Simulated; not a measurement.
# Nb3P2: one candidate structure, part 2 of 2

Where does Nb3P2 go from the start given, Mg3P2 type (Pn-3m, No. 224)?

DFT PBE, scalar-relativistic, plane waves, PAW. Earlier steps stand in the parts before.

## (4) Full relaxation

input.yaml

```yaml
crystal:
  lattice:
    - [5.8262045845, 0.0, 0.0]
    - [0.0, 5.8262045845, 0.0]
    - [0.0, 0.0, 5.8262045845]
  atoms:
    - { symbol: Nb, position: [0.0, 0.5, 0.5] }
    - { symbol: Nb, position: [0.0, 0.5, 0.0] }
    - { symbol: Nb, position: [0.5, 0.0, 0.5] }
    - { symbol: Nb, position: [0.0, 0.0, 0.5] }
    - { symbol: Nb, position: [0.5, 0.0, 0.0] }
    - { symbol: Nb, position: [0.5, 0.5, 0.0] }
    - { symbol: P, position: [0.25, 0.25, 0.25] }
    - { symbol: P, position: [0.25, 0.75, 0.75] }
    - { symbol: P, position: [0.75, 0.75, 0.25] }
    - { symbol: P, position: [0.75, 0.25, 0.75] }
basis:
  ecutwfc: 420
kpoints:
  mp_grid: { grid: [6, 6, 6] }
hamiltonian:
  xc: pbe
scf:
  occupations: { method: gaussian, width: 0.1 }
output:
  forces: true
  stress: true
  eigenvalues: true
relax:
  adjacent_minimum: "off"
  f_tol: 0.01
  max_steps: 80
  cell: { stress_tol: 0.05 }
```

Started as:

```sh
> dft run input.yaml --threads 1 --pin off --max-ram 2560MiB --backend cpu --events-out ev --progress --plain --runs-dir out
```

Standard output (excerpt; [...] marks lines left out):

```text
Warning: RAYON_NUM_THREADS=1 ignored (pool sized by the plan → 1); use --threads N
[...]
Pseudopotentials: kind: paw
Pseudopotential: Nb, paw, valence charge 13, recommended cutoff 420 eV (normal), Nb.paw
Pseudopotential: P, paw, valence charge 5, recommended cutoff 420 eV (normal), P.paw
Functional definition: PBE
[...]
Crystal: 10 atoms, lattice volume = 197.769 Å³
Basis set: ecut = 420 eV, 3887 PW (Γ), exchange–correlation on 80×80×80 points (8 copies of the dense FFT grid, shifted against one another)
Bands: 59, of which v1, the nominal top of the filled ones, is band 49 counted from 1 (48 counted from 0)
Symmetry: 48 space group operations
Space group: Pn-3m (ITA 224), of the structure as read, at distance tolerance 5.8e-5 Å
k-points: 20 of 216
[...]
SCF iter   1: F=—  HF=-30338.869234 eV  |F-HF|=—  |Δ(HF+E_count)|=         —  Δρ=4.71e-3  dr2=6.68e-2  ethr=1.77e-3  ⟨swp⟩=6.5  Hψ=4717  notcnv=0
[...]
  F+E_penalty+E_count = -30338.85735703 eV   max|allowed force component| = 6.332e-18 eV/Å   (the final SCF, on the basis selected at the relaxed cell)
  cell:  # Å, volume = 197.3224 Å³
    - [5.821820632732486, -2.8888949165808534e-34, 6.419766481290786e-35]
    - [0.0, 5.821820632732486, 1.2839532962581572e-34]
    - [6.419766481290786e-35, 1.2839532962581572e-34, 5.821820632732486]
  atoms:
    - { symbol: Nb, position: [1.1772016595236634e-36, 0.5, 0.5] }
    - { symbol: Nb, position: [8.408275838681811e-36, 0.5, -9.474751674837116e-35] }
    - { symbol: Nb, position: [0.5, 2.2051548088316658e-35, 0.5] }
    - { symbol: Nb, position: [-8.119893713679672e-36, -1.3633587775287769e-36, 0.5] }
    - { symbol: Nb, position: [0.5, -6.872748628315938e-36, 9.257173817839234e-35] }
    - { symbol: Nb, position: [0.5, 0.5, 1.666805640404159e-36] }
    - { symbol: P, position: [0.25, 0.25, 0.25] }
    - { symbol: P, position: [0.25, 0.7500000000000001, 0.7500000000000001] }
    - { symbol: P, position: [0.7500000000000001, 0.7500000000000001, 0.25] }
    - { symbol: P, position: [0.7500000000000001, 0.25, 0.7500000000000001] }
```

It took 73 s on 1 thread of Arm Neoverse V1, shared host; peak memory 0.5 GiB.

Relaxation path:

| step | E - E(step 1) (eV/cell) | largest force component (eV/Å) | pressure (GPa) | volume (Å³) |
| --- | --- | --- | --- | --- |
| 1 | 0.0000 | 0.0000 | -0.32 | 197.77 |
| 2 | -0.0004 | 0.0000 | 0.20 | 197.04 |
| 3 | -0.0005 | 0.0000 | 0.00 | 197.32 |
| 4 | -0.0005 | 0.0000 | 0.00 | 197.32 |

Step 1 is the start. Step 4 repeats the geometry before it on a plane-wave basis chosen anew for that cell, so its energy need not be comparable with the rows above.

|  | before | after | change |
| --- | --- | --- | --- |
| a (Å) | 5.826 | 5.822 | -0.1 % |
| b (Å) | 5.826 | 5.822 | -0.1 % |
| c (Å) | 5.826 | 5.822 | -0.1 % |
| volume (Å³/atom) | 19.78 | 19.73 | -0.2 % |
| shortest distance (Å) | 2.523 | 2.521 | -0.1 % |
| space group (0.01 Å) | Pn-3m | Pn-3m | same |

The run keeps the 48 symmetry operations of the start, so it could not have lowered the symmetry.

## (5) A further run, with the input changed

Edit input.yaml of step 4 so:

```diff
@@ -2,5 +2,5 @@
   lattice:
-    - [5.8262045845, 0.0, 0.0]
-    - [0.0, 5.8262045845, 0.0]
-    - [0.0, 0.0, 5.8262045845]
+    - [5.8218206327, 0.0, 0.0]
+    - [0.0, 5.8218206327, 0.0]
+    - [0.0, 0.0, 5.8218206327]
   atoms:
@@ -19,3 +19,3 @@
 kpoints:
-  mp_grid: { grid: [6, 6, 6] }
+  mp_grid: { grid: [1, 1, 1] }
 hamiltonian:
@@ -24,10 +24,6 @@
   occupations: { method: gaussian, width: 0.1 }
+  max_iter: 75
 output:
   forces: true
+  eigenvalues: true
   stress: true
-  eigenvalues: true
-relax:
-  adjacent_minimum: "off"
-  f_tol: 0.01
-  max_steps: 80
-  cell: { stress_tol: 0.05 }
```

Started as:

```sh
> dft run input.yaml --threads 1 --pin off --max-ram 2560MiB --backend cpu --events-out ev --progress --plain --runs-dir out
```

Standard output (excerpt; [...] marks lines left out):

```text
Warning: RAYON_NUM_THREADS=1 ignored (pool sized by the plan → 1); use --threads N
[...]
[... 4 set-up lines as earlier in the session ...]
[...]
Crystal: 10 atoms, lattice volume = 197.322 Å³
Basis set: ecut = 420 eV, 3887 PW (Γ), exchange–correlation on 80×80×80 points (8 copies of the dense FFT grid, shifted against one another)
Bands: 59, of which v1, the nominal top of the filled ones, is band 49 counted from 1 (48 counted from 0)
[... 2 set-up lines as earlier in the session ...]
k-points: 1
[...]
SCF iter   1: F=—  HF=-30342.450927 eV  |F-HF|=—  |Δ(HF+E_count)|=         —  Δρ=1.78e-2  dr2=9.05e-1  ethr=1.77e-3  ⟨swp⟩=5.0  Hψ=237  notcnv=0
[...]
SCF iter   8: F=-30342.177293 eV  HF=-30342.177293 eV  |F-HF|=8.08e-10  |Δ(HF+E_count)|=   1.61e-7  Δρ=2.16e-6  dr2=9.79e-9  ethr=1.02e-10  ⟨swp⟩=11.0  Hψ=233  notcnv=0
[...]
SCF converged after 8 iterations
Free energy (F): -30342.177293 eV
[...]
E sigma→0 (E₀):  -30342.063711 eV
Entropy (-TS):   -0.227164 eV (-22.716 meV/atom)
Fermi energy:    13.052491 eV
[...]
--- Forces (eV/Å), atoms counted from 1 ---
  atom   1  Nb    -0.00000000    -0.00000000    -0.00000000
  atom   2  Nb     0.00000000     0.00000000    -0.00000000
  atom   3  Nb    -0.00000000    -0.00000000     0.00000000
  atom   4  Nb    -0.00000000    -0.00000000    -0.00000000
  atom   5  Nb    -0.00000000    -0.00000000     0.00000000
  atom   6  Nb    -0.00000000    -0.00000000    -0.00000000
  atom   7  P     -0.00000000    -0.00000000     0.00000000
  atom   8  P     -0.00000000    -0.00000000     0.00000000
[...]
--- Stress (GPa, compression-positive) ---
       -1.273860       0.000000       0.000000
        0.000000      -1.273860       0.000000
        0.000000       0.000000      -1.273860
  P = ⅓ Tr σ = -1.2739 GPa (-12.739 kbar)
--- Band table (eV) ---
[...]
```

Run time: 1.4 s. Hardware: 1 thread of Arm Neoverse V1, shared host; peak memory 0.31 GiB.

## (6) Checking the result

The program finished normally. That alone doesn't make the input a sound one.

In the input, kpoints.mp_grid.grid is [1, 1, 1]. Band dispersion is ignored when only one k-point is used.

To undo it: set kpoints.mp_grid.grid to [6, 6, 6].

```tsv
run	ending	energy change	pressure (GPa)	gap (eV)	force (eV/Å)	cycles	time
step 4	converged	0	0.0	0.00	0.00	-	73 s
altered	converged	-332.0 meV/atom	-1.3	0.09	0.00	8	1.4 s
```

Changing the k-point mesh moves the energy by -332.0 meV/atom, and the pressure goes from 0.0 to -1.3 GPa and the mesh shows a spacing of 0.09 eV at the Fermi level, which on a coarse mesh need not be a gap. The energy is not variational in the mesh, so the sign tells nothing. A gap read on a mesh depends on which points the mesh holds, and a coarse mesh shifts the density too.

## (7) Results

What follows sums up all 2 parts. Changes of volume or cell count from the first structure of part 1.

Formation energies count from the elements, computed with the same settings in runs not shown here.

```
                          quantity                                                                      value
                              cell  a = 5.822 Å, b = 5.822 Å, c = 5.822 Å, α = 90.00°, β = 90.00°, γ = 90.00°
                       space group                                                            Pn-3m (No. 224)
                            volume                                                              19.73 Å³/atom
                   gap on the mesh                                                               none (metal)
formation energy from the elements                                                             -0.243 eV/atom
```

**Reading.** The space group stayed Pn-3m, and from the first guess the volume went from 18.83 to 19.73 Å³/atom. With -0.24 eV/atom it lies under the elements, which doesn't yet make it stable against other compounds of them.
